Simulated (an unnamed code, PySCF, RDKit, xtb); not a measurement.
# Which structure has the formula CH4Sb+?

Only the formula CH4Sb+ is given (charge +1). Aim: find the structure of lowest free energy at 298.15 K, then its properties.

The funnel: GFN2-xTB relaxations, single points with a density functional, relaxations at PBE0-D4/def2-TZVP, harmonic vibrations, and a last energy at a higher level. All values are calculated.

6 further runs of the same task are left out: 6 set aside as unsound or not needed.

### Step 1. Possible bonding patterns

All bonding patterns within simple valence rules are listed by program: one Lewis structure each, at most two rings and one unusual centre or charged pair. O–O, O–halogen and N–halogen bonds and N–N–N chains are not drawn. That gives 3 candidates.

| label | SMILES | spin |
| --- | --- | --- |
| c102 | [CH][SbH3+] | triplet |
| c552 | [CH2]=[SbH2+] | singlet |
| c573 | [CH][SbH3+] | singlet |

Candidates are built by distance geometry, with a force field where one applies, in up to four conformers (letters a to d). 6 starts with atoms placed at random are added, to find patterns that the rules miss.

### Step 2. Cheap relaxation of all starts

All 9 starts are relaxed the same way. One of them, c102a (enumerated, embedded by distance geometry and UFF), in full:

start.xyz

```xyz
6
c102a
C     -0.129699    -0.173464    -3.253084
Sb     0.661909    -1.554460    -1.737438
H      0.725965     0.205303    -3.878511
H      1.684606    -0.352501    -0.924405
H      1.412113    -2.685686    -2.885157
H     -0.946108    -1.943942    -1.080682
```

On the command line:

```bash
$ xtb start.xyz --gfn 2 --opt --chrg 1 --uhf 2
```

The program printed (excerpt; [...] marks lines left out):

```text
* xtb version 6.7.1
[...]
          :  # basis functions                  18          :
[...]
          :  # electrons                        12          :
[...]
          :  Hamiltonian                  GFN2-xTB          :
[...]
          :  net charge                          1          :
          :  unpaired electrons                  2          :
[...]
   *** convergence criteria satisfied after 12 iterations ***
[...]
   *** GEOMETRY OPTIMIZATION CONVERGED AFTER 14 ITERATIONS ***
[...]
   *** convergence criteria satisfied after 3 iterations ***
[...]
         ::                     SUMMARY                     ::
         :::::::::::::::::::::::::::::::::::::::::::::::::::::
         :: total energy              -5.692376349997 Eh    ::
         :: gradient norm              0.000226716340 Eh/a0 ::
         :: HOMO-LUMO gap              5.031789689318 eV    ::
         ::.................................................::
         :: SCC energy                -5.737130665395 Eh    ::
         :: -> isotropic ES            0.128444788016 Eh    ::
         :: -> anisotropic ES         -0.006737221755 Eh    ::
         :: -> anisotropic XC          0.003936858723 Eh    ::
         :: -> dispersion             -0.001747695602 Eh    ::
         :: repulsion energy           0.044754315398 Eh    ::
         :: add. restraining           0.000000000000 Eh    ::
         :: total charge               1.000000000000 e     ::
         :::::::::::::::::::::::::::::::::::::::::::::::::::::
[...]
         7        1.0000           -0.5917628             -16.1027 (HOMO)
         8                         -0.4068479             -11.0709 (LUMO)
[...]
     #   Z          covCN         q      C6AA      α(0)
     1   6          1.831    -0.042    32.287     9.180
     2  51          3.752     0.393   356.718    35.955
     3   1          0.926     0.211     1.044     1.598
     4   1          0.949     0.147     1.409     1.855
     5   1          0.949     0.147     1.409     1.855
     6   1          0.950     0.143     1.434     1.872
[...]
     #   Z sym  total        # sym  WBO       # sym  WBO       # sym  WBO
 ---------------------------------------------------------------------------
     1   6      2.437 --     2      1.250     3      0.900     5      0.101
                             4      0.101
     2  51      3.459 --     1      1.250     6      0.737     4      0.712
                             5      0.712
     3   1      0.955 --     1      0.900
     4   1      0.976 --     2      0.712     1      0.101
     5   1      0.976 --     2      0.712     1      0.101
     6   1      0.979 --     2      0.737
 ---------------------------------------------------------------------------
[...]
molecular dipole:
                 x           y           z       tot (Debye)
 q only:        1.275      -2.352      -4.001
   full:        1.464      -2.532      -3.816      12.219
molecular quadrupole (traceless):
[...]
          | TOTAL ENERGY               -5.692376349997 Eh   |
          | GRADIENT NORM               0.000226716340 Eh/α |
          | HOMO-LUMO GAP               5.031789689318 eV   |
           -------------------------------------------------
[...]
```

### Step 3. The minima found

9 of the 9 relaxations converged; 6 ended on a minimum already found. 3 distinct structures remain:

| label | start | SMILES after | spin | energy (kcal/mol) |
| --- | --- | --- | --- | --- |
| c057 | random | [CH3][SbH] ‡ | singlet | 0.0 |
| c552a | drawn | [CH2]=[SbH2+] | singlet | 60.3 |
| c102a | drawn | [CH][SbH3+] | triplet | 143.4 |

‡ marks the bonded skeleton alone, with all bonds drawn single: no Lewis structure was assigned that passes a check against the bond lengths.

GFN2-xTB has no spin polarisation, so it can't rank spin states and is rough for open shells.

### Step 4. Screening with a density functional

A choice of the minima (the low ones first, few conformers of a pattern, up to a cap) and the lowest that fell apart get a single point at r2SCAN-D4/def2-SVP on the tight-binding geometry, and one at HF/STO-3G for comparison. The lowest singlets are also tried as triplets at the same geometry (label ending in t). The first, c057:

input.yaml

```yaml
crystal:
  periodic: [false, false, false]
  atoms:
    - symbol: C
      position_ang: [1.118406, 0.362261, 0.184990]
    - symbol: Sb
      position_ang: [-0.871806, -0.436572, -0.112883]
    - symbol: H
      position_ang: [1.382256, 0.968037, -0.684813]
    - symbol: H
      position_ang: [1.105598, 1.002631, 1.069195]
    - symbol: H
      position_ang: [-1.542854, 1.132265, -0.249583]
    - symbol: H
      position_ang: [1.843320, -0.440442, 0.315254]
basis:
  gaussian: {orbitals: def2-SVP}
total_charge: 1
hamiltonian: {xc: r2scan, dispersion: d4}
scf: {lower_state_search: "off"}
```

On the command line:

```bash
$ dft run input.yaml --threads 2 --pin off --max-ram 4350MiB --events-out events.jsonl --progress --plain --runs-dir runs
```

The program printed (excerpt; [...] marks lines left out):

```text
Warning: RAYON_NUM_THREADS=2 ignored (pool sized by the plan → 2); use --threads N
Functional definition: r2SCAN
  name "r2SCAN"
[...]
706 factors; their error is unknown
[...]
mean field -7631.69926313 eV, -280.4597749684 hartree, gradient 3.5e-6 eV, S^2 0.000000; 0 other end points of the search recorded, 0 dependent functions left out
reference -7631.69927144 eV, -280.4597752738 hartree; 16, 16 occupied and 44, 44 virtual orbitals, 706 factors
Total energy: -7631.71420944 eV, -280.4603242351 hartree
Checks for a lower state left out: stability, starts, cluster_reference, orbital_swaps, neighbouring_geometries, increment
```

It took 0.83 s on 2 threads of Arm Neoverse V1, shared host.

Relative energies in kcal/mol, each column from its lowest structure that stays in one piece:

| label | SMILES | spin | GFN2-xTB | HF/STO-3G | r2SCAN-D4/def2-SVP |
| --- | --- | --- | --- | --- | --- |
| c057 | [CH3][SbH] ‡ | singlet | 0.0 | 0.0 | 0.0 |
| c057t | [CH3][SbH] ‡ | triplet | – | – | 29.1 |
| c552a | [CH2]=[SbH2+] | singlet | 60.3 | 40.0 | 36.4 |
| c552at | [CH2]=[SbH2+] | triplet | – | – | 70.4 |
| c102a | [CH][SbH3+] | triplet | 143.4 | 50.2 | 87.8 |

‡ marks the bonded skeleton alone, with all bonds drawn single: no Lewis structure was assigned that passes a check against the bond lengths.

### Step 5. Third filter: density-functional geometries

3 candidates are relaxed at PBE0-D4/def2-TZVP (chosen among the lowest in one piece, with other spins of them). The first, c057:

input.yaml

```yaml
crystal:
  periodic: [false, false, false]
  atoms:
    - {symbol: C, position_ang: [1.118406, 0.362261, 0.184990]}
    - {symbol: Sb, position_ang: [-0.871806, -0.436572, -0.112883]}
    - {symbol: H, position_ang: [1.382256, 0.968037, -0.684813]}
    - {symbol: H, position_ang: [1.105598, 1.002631, 1.069195]}
    - {symbol: H, position_ang: [-1.542854, 1.132265, -0.249583]}
    - {symbol: H, position_ang: [1.843320, -0.440442, 0.315254]}
basis:
  gaussian:
    orbitals: def2-TZVP
hamiltonian:
  xc: pbe0
  dispersion: d4
scf:
  lower_state_search: off
relax:
  f_tol: 0.003
total_charge: 1
```

On the command line:

```bash
$ dft run input.yaml --threads 2 --pin off --max-ram 4350MiB --events-out events.jsonl --progress --plain --runs-dir runs
```

The program printed (excerpt; [...] marks lines left out):

```text
Warning: RAYON_NUM_THREADS=2 ignored (pool sized by the plan → 2); use --threads N
[...]
Functional definition: PBE0
  name "PBE0"
[...]
797 factors; their error is unknown
[...]
mean field -7630.24807175 eV, -280.4064446688 hartree, gradient 7.3e-6 eV, S^2 0.000000; 0 other end points of the search recorded, 0 dependent functions left out
[...]
reference -7630.24809952 eV, -280.4064456895 hartree; 16, 16 occupied and 89, 89 virtual orbitals, 797 factors
relax step   1: F+E_penalty+E_count = -7630.30615637 eV  Δ(F+E_penalty+E_count) = +0.000e0 eV  max|allowed force component| = 7.850e-1 eV/Å  Δτ_max = 0.0000 Å  (18 SCF iters, accepted)
[...]
relax step   5: F+E_penalty+E_count = -7630.33978081 eV  Δ(F+E_penalty+E_count) = -1.090e-4 eV  max|allowed force component| = 3.810e-2 eV/Å  Δτ_max = 0.0068 Å  (21 SCF iters, accepted)
[...]
relax step   6: F+E_penalty+E_count = -7630.33984403 eV  Δ(F+E_penalty+E_count) = -6.323e-5 eV  max|allowed force component| = 2.462e-3 eV/Å  Δτ_max = 0.0023 Å  (21 SCF iters, accepted)
Total energy: -7630.33987168 eV, -280.4098182541 hartree
Atom 0 at     1.105897     0.343797     0.183347 Å, force     0.002462    -0.000750     0.000258 eV/Å
Atom 1 at    -0.826978    -0.422639    -0.106255 Å, force    -0.001049     0.000467    -0.000147 eV/Å
Atom 2 at     1.356508     0.974187    -0.679424 Å, force    -0.000568     0.000417     0.000297 eV/Å
Atom 3 at     1.082914     1.008810     1.056136 Å, force    -0.000457     0.000426    -0.000370 eV/Å
Atom 4 at    -1.519738     1.135076    -0.245941 Å, force     0.000667    -0.000812     0.000110 eV/Å
Atom 5 at     1.836318    -0.451052     0.314297 Å, force    -0.001054     0.000252    -0.000148 eV/Å
Dipole moment:     0.164813     0.130063     0.023410 e Å
Checks for a lower state left out: stability, starts, cluster_reference, orbital_swaps, neighbouring_geometries, increment
```

Run time: 6.3 s. Hardware: 2 threads of Arm Neoverse V1, shared host.

Energy change by step (eV): 0.0000, -0.0263, -0.0328, -0.0335, -0.0336, -0.0337.

After the run. Bond lengths: C1–Sb2 2.099 Å, C1–H3 1.098 Å, C1–H4 1.098 Å, Sb2–H5 1.711 Å, C1–H6 1.087 Å. Angles: C1–Sb2–H5 93.0°, Sb2–C1–H3 108.1°, Sb2–C1–H4 108.2°, Sb2–C1–H6 111.6°, H3–C1–H4 106.4°, H3–C1–H6 111.2°, H4–C1–H6 111.2°.

### Step 6. The relaxed candidates

| label | spin | r2SCAN-D4/def2-SVP (kcal/mol) | PBE0-D4/def2-TZVP, relaxed (kcal/mol) | time |
| --- | --- | --- | --- | --- |
| c057 | singlet | 0.0 | 0.0 | 6.3 s |
| c057t | triplet | 29.1 | 24.0 | 20 s |
| c552a | singlet | 36.4 | 37.6 | 11 s |

c057: Bond lengths: C1–Sb2 2.099 Å, C1–H3 1.098 Å, C1–H4 1.098 Å, Sb2–H5 1.711 Å, C1–H6 1.087 Å. Angles: C1–Sb2–H5 93.0°, Sb2–C1–H3 108.1°, Sb2–C1–H4 108.2°, Sb2–C1–H6 111.6°, H3–C1–H4 106.4°, H3–C1–H6 111.2°, H4–C1–H6 111.2°.

c057t: Bond lengths: C1–Sb2 2.162 Å, C1–H3 1.091 Å, C1–H4 1.091 Å, Sb2–H5 1.695 Å, C1–H6 1.088 Å. Angles: C1–Sb2–H5 119.1°, Sb2–C1–H3 104.6°, Sb2–C1–H4 104.6°, Sb2–C1–H6 107.1°, H3–C1–H4 114.2°, H3–C1–H6 112.7°, H4–C1–H6 112.7°.

c552a: Bond lengths: C1–Sb2 1.956 Å, C1–H3 1.087 Å, C1–H4 1.087 Å, Sb2–H5 1.670 Å, Sb2–H6 1.670 Å. Angles: C1–Sb2–H5 113.7°, C1–Sb2–H6 113.7°, Sb2–C1–H3 119.8°, Sb2–C1–H4 119.8°, H5–Sb2–H6 112.6°, H3–C1–H4 117.4°.

### Step 7. Are they minima? Harmonic frequencies

The lowest few in one piece go on as finalists. Harmonic vibrations at PBE0-D4/def2-TZVP test each finalist and give the zero-point energy and the thermal terms. The first, c057:

input.yaml

```yaml
crystal:
  periodic: [false, false, false]
  atoms:
    - {symbol: C, position_ang: [1.105897, 0.343797, 0.183347]}
    - {symbol: Sb, position_ang: [-0.826978, -0.422639, -0.106255]}
    - {symbol: H, position_ang: [1.356508, 0.974187, -0.679424]}
    - {symbol: H, position_ang: [1.082914, 1.008810, 1.056136]}
    - {symbol: H, position_ang: [-1.519738, 1.135076, -0.245941]}
    - {symbol: H, position_ang: [1.836318, -0.451052, 0.314297]}
basis:
  gaussian: {orbitals: def2-TZVP}
total_charge: 1
magnetization: {spin_polarized: false}
hamiltonian: {xc: {name: PBE0}, dispersion: d4}
scf: {lower_state_search: off}
phonons: {}
```

On the command line:

```bash
$ dft run input.yaml --threads 2 --pin off --max-ram 4350MiB --events-out events.jsonl --progress --plain --runs-dir runs
```

The program printed (excerpt; [...] marks lines left out):

```text
Warning: RAYON_NUM_THREADS=2 ignored (pool sized by the plan → 2); use --threads N
[... 2 set-up lines as earlier in the session ...]
[...]
797 factors; their error is unknown
[...]
mean field -7630.28148672 eV, -280.4076726462 hartree, gradient 9.0e-6 eV, S^2 0.000000; 0 other end points of the search recorded, 0 dependent functions left out
[...]
reference -7630.28151436 eV, -280.4076736623 hartree; 16, 16 occupied and 89, 89 virtual orbitals, 797 factors
[...]
797 factors; their error is unknown
mean field -7630.28138677 eV, -280.4076689733 hartree, gradient 1.8e-6 eV, S^2 0.000000; 0 other end points of the search recorded, 0 dependent functions left out
[...]
reference -7630.28141442 eV, -280.4076699895 hartree; 16, 16 occupied and 89, 89 virtual orbitals, 797 factors
[...]
797 factors; their error is unknown
[...]
reference -7630.28149994 eV, -280.4076731321 hartree; 16, 16 occupied and 89, 89 virtual orbitals, 797 factors
Total energy: -7630.33987170 eV, -280.4098182548 hartree
Atom 0 at     1.105897     0.343797     0.183347 Å, force     0.002466    -0.000759     0.000236 eV/Å
Atom 1 at    -0.826978    -0.422639    -0.106255 Å, force    -0.001050     0.000475    -0.000148 eV/Å
Atom 2 at     1.356508     0.974187    -0.679424 Å, force    -0.000571     0.000411     0.000309 eV/Å
Atom 3 at     1.082914     1.008810     1.056136 Å, force    -0.000456     0.000434    -0.000362 eV/Å
Atom 4 at    -1.519738     1.135076    -0.245941 Å, force     0.000667    -0.000818     0.000111 eV/Å
Atom 5 at     1.836318    -0.451052     0.314297 Å, force    -0.001056     0.000257    -0.000146 eV/Å
Dipole moment:     0.164813     0.130063     0.023409 e Å
Vibrations: 125.08 558.67 584.16 603.87 875.93 1232.08 1398.28 1399.05 1995.51 3020.14 3086.76 3192.23 cm⁻¹, zero-point energy 1.120307 eV
Checks for a lower state left out: stability, starts, cluster_reference, orbital_swaps, neighbouring_geometries, increment
```

It took 36 s on 2 threads of Arm Neoverse V1, shared host.

### Step 8. c057t is a saddle point: moving off it

The lowest mode of c057t is imaginary, 34i cm⁻¹. The structure is pushed 0.25 Å along it and relaxed again.

input.yaml

```yaml
crystal:
  periodic: [false, false, false]
  atoms:
    - symbol: C
      position_ang: [1.246985, 0.377840, 0.194498]
    - symbol: Sb
      position_ang: [-0.813800, -0.190352, -0.109565]
    - symbol: H
      position_ang: [1.465823, 1.039673, -0.654075]
    - symbol: H
      position_ang: [1.274399, 0.885733, 1.173691]
    - symbol: H
      position_ang: [-1.944606, 1.006352, -0.564292]
    - symbol: H
      position_ang: [1.840412, -0.540623, 0.179838]
basis:
  gaussian:
    orbitals: def2-TZVP
magnetization:
  spin_polarized: true
  initial_magnetization: 2
relax:
  f_tol: 0.003
total_charge: 1
hamiltonian:
  xc: pbe0
  dispersion: d4
```

On the command line:

```bash
$ dft run input.yaml --threads 2 --pin off --max-ram 4350MiB --events-out events.jsonl --progress --plain --runs-dir runs
```

The program printed (excerpt; [...] marks lines left out):

```text
Warning: RAYON_NUM_THREADS=2 ignored (pool sized by the plan → 2); use --threads N
[...]
[... 2 set-up lines as earlier in the session ...]
[...]
797 factors; their error is unknown
[...]
mean field -7629.23651191 eV, -280.3692705305 hartree, gradient 3.9e-5 eV, S^2 2.003125; 0 other end points of the search recorded, 0 dependent functions left out
[...]
reference -7629.23654336 eV, -280.3692716861 hartree; 17, 15 occupied and 88, 90 virtual orbitals, 797 factors
relax step   1: F+E_penalty+E_count = -7629.29343448 eV  Δ(F+E_penalty+E_count) = +0.000e0 eV  max|allowed force component| = 4.018e-1 eV/Å  Δτ_max = 0.0000 Å  (32 SCF iters, accepted)
[...]
relax step   3: F+E_penalty+E_count = -7629.29918688 eV  Δ(F+E_penalty+E_count) = -7.067e-4 eV  max|allowed force component| = 2.012e-2 eV/Å  Δτ_max = 0.0067 Å  (35 SCF iters, accepted)
[...]
relax step   4: F+E_penalty+E_count = -7629.29932961 eV  Δ(F+E_penalty+E_count) = -1.427e-4 eV  max|allowed force component| = 2.208e-3 eV/Å  Δτ_max = 0.0065 Å  (34 SCF iters, accepted)
797 factors; their error is unknown
[...]
mean field -7629.24236719 eV, -280.3694857080 hartree, gradient 1.7e-5 eV, S^2 2.003150; 1 other end points of the search recorded, 0 dependent functions left out
[...]
reference -7629.24239862 eV, -280.3694868631 hartree; 17, 15 occupied and 88, 90 virtual orbitals, 797 factors
Total energy: -7629.29936104 eV, -280.3715801935 hartree
Atom 0 at     1.247542     0.379947     0.198781 Å, force     0.002209     0.000923     0.001992 eV/Å
Atom 1 at    -0.816634    -0.185315    -0.105522 Å, force     0.000388     0.000536     0.000454 eV/Å
Atom 2 at     1.458603     1.036141    -0.648078 Å, force    -0.001315    -0.000983    -0.000065 eV/Å
Atom 3 at     1.276513     0.879885     1.166211 Å, force    -0.000342    -0.000653    -0.000371 eV/Å
Atom 4 at    -1.934154     1.001739    -0.567552 Å, force    -0.001389     0.000344    -0.001025 eV/Å
Atom 5 at     1.837343    -0.533775     0.176255 Å, force     0.000448    -0.000167    -0.000985 eV/Å
Dipole moment:     0.273589     0.141480     0.025314 e Å
```

Wall time 11 s (2 threads of Arm Neoverse V1, shared host).

The energy changes by -0.00 kcal/mol.

### Step 9. Zero-point energy and free-energy terms

At 298.15 K and 1 atm, ideal gas, rigid rotor and harmonic oscillator:

| label | SMILES | spin | point group | lowest mode (cm⁻¹) | zero-point (kcal/mol) | G − E (kcal/mol) |
| --- | --- | --- | --- | --- | --- | --- |
| c057 | [CH3][SbH] ‡ | singlet | Cs | 125 | 25.8 | 9.0 |
| c057t | [CH3][SbH] ‡ | triplet | C1 | 32i | 25.7 | 8.3 |
| c552a | [CH2]=[SbH2+] | singlet | Cs | 255 | 23.6 | 7.1 |

Chiral structures get −RT ln 2 for their mirror image.

‡ marks the bonded skeleton alone, with all bonds drawn single: no Lewis structure was assigned that passes a check against the bond lengths.

c057t keeps an imaginary mode, a small one that points to a nearly free motion; the harmonic terms are rough for it.

### Step 10. Energies at the top level

Each finalist gets a single point at CCSD(T)/def2-TZVPP.

c057, CCSD(T)/def2-TZVPP:

input.yaml

```yaml
crystal:
  periodic: [false, false, false]
  atoms:
    - symbol: C
      position_ang: [1.105897, 0.343797, 0.183347]
    - symbol: Sb
      position_ang: [-0.826978, -0.422639, -0.106255]
    - symbol: H
      position_ang: [1.356508, 0.974187, -0.679424]
    - symbol: H
      position_ang: [1.082914, 1.008810, 1.056136]
    - symbol: H
      position_ang: [-1.519738, 1.135076, -0.245941]
    - symbol: H
      position_ang: [1.836318, -0.451052, 0.314297]
basis:
  gaussian:
    orbitals: def2-TZVPP
total_charge: 1
correlation:
  method: ccsd_t
  frozen_orbitals: {C: 1, Sb: 4, H: 0}
```

On the command line:

```bash
$ dft run input.yaml --threads 2 --pin off --max-ram 4350MiB --events-out events.jsonl --progress --plain --runs-dir runs
```

The program printed (excerpt; [...] marks lines left out):

```text
Warning: RAYON_NUM_THREADS=2 ignored (pool sized by the plan → 2); use --threads N
Functional definition: HF
  name "HF"
[...]
947 factors; integrals over basis functions are off by at most 9.1e-4 eV
[...]
mean field -7596.75304915 eV, -279.1755252920 hartree, gradient 3.8e-6 eV, S^2 0.000000; 0 other end points of the search recorded, 0 dependent functions left out; unrestricted orbitals would lower it
5 core orbitals not correlated: weight in the atoms' cores, before any rotation towards them, 1.000 or more for the frozen orbitals, at most 0.000 for the correlated occupied ones
reference -7596.75304915 eV, -279.1755252920 hartree; 11, 11 occupied and 121, 121 virtual orbitals, 947 factors
second order -13.64334318 eV of doubles, -0.00000000 eV of singles
cycle   1  -13.65235650 eV  change   -9.0e-3 eV  update   8.2e-2
[...]
cycle   9  -14.05828523 eV  change   -1.2e-5 eV  update   2.0e-5
perturbative correction -0.43146945 eV, -0.0158562098 hartree
Total energy: -7611.24280382 eV, -279.7080139548 hartree
```

It took 14 s on 2 threads of Arm Neoverse V1, shared host; peak memory 0.84 GiB.

[end of part 1 of 2]
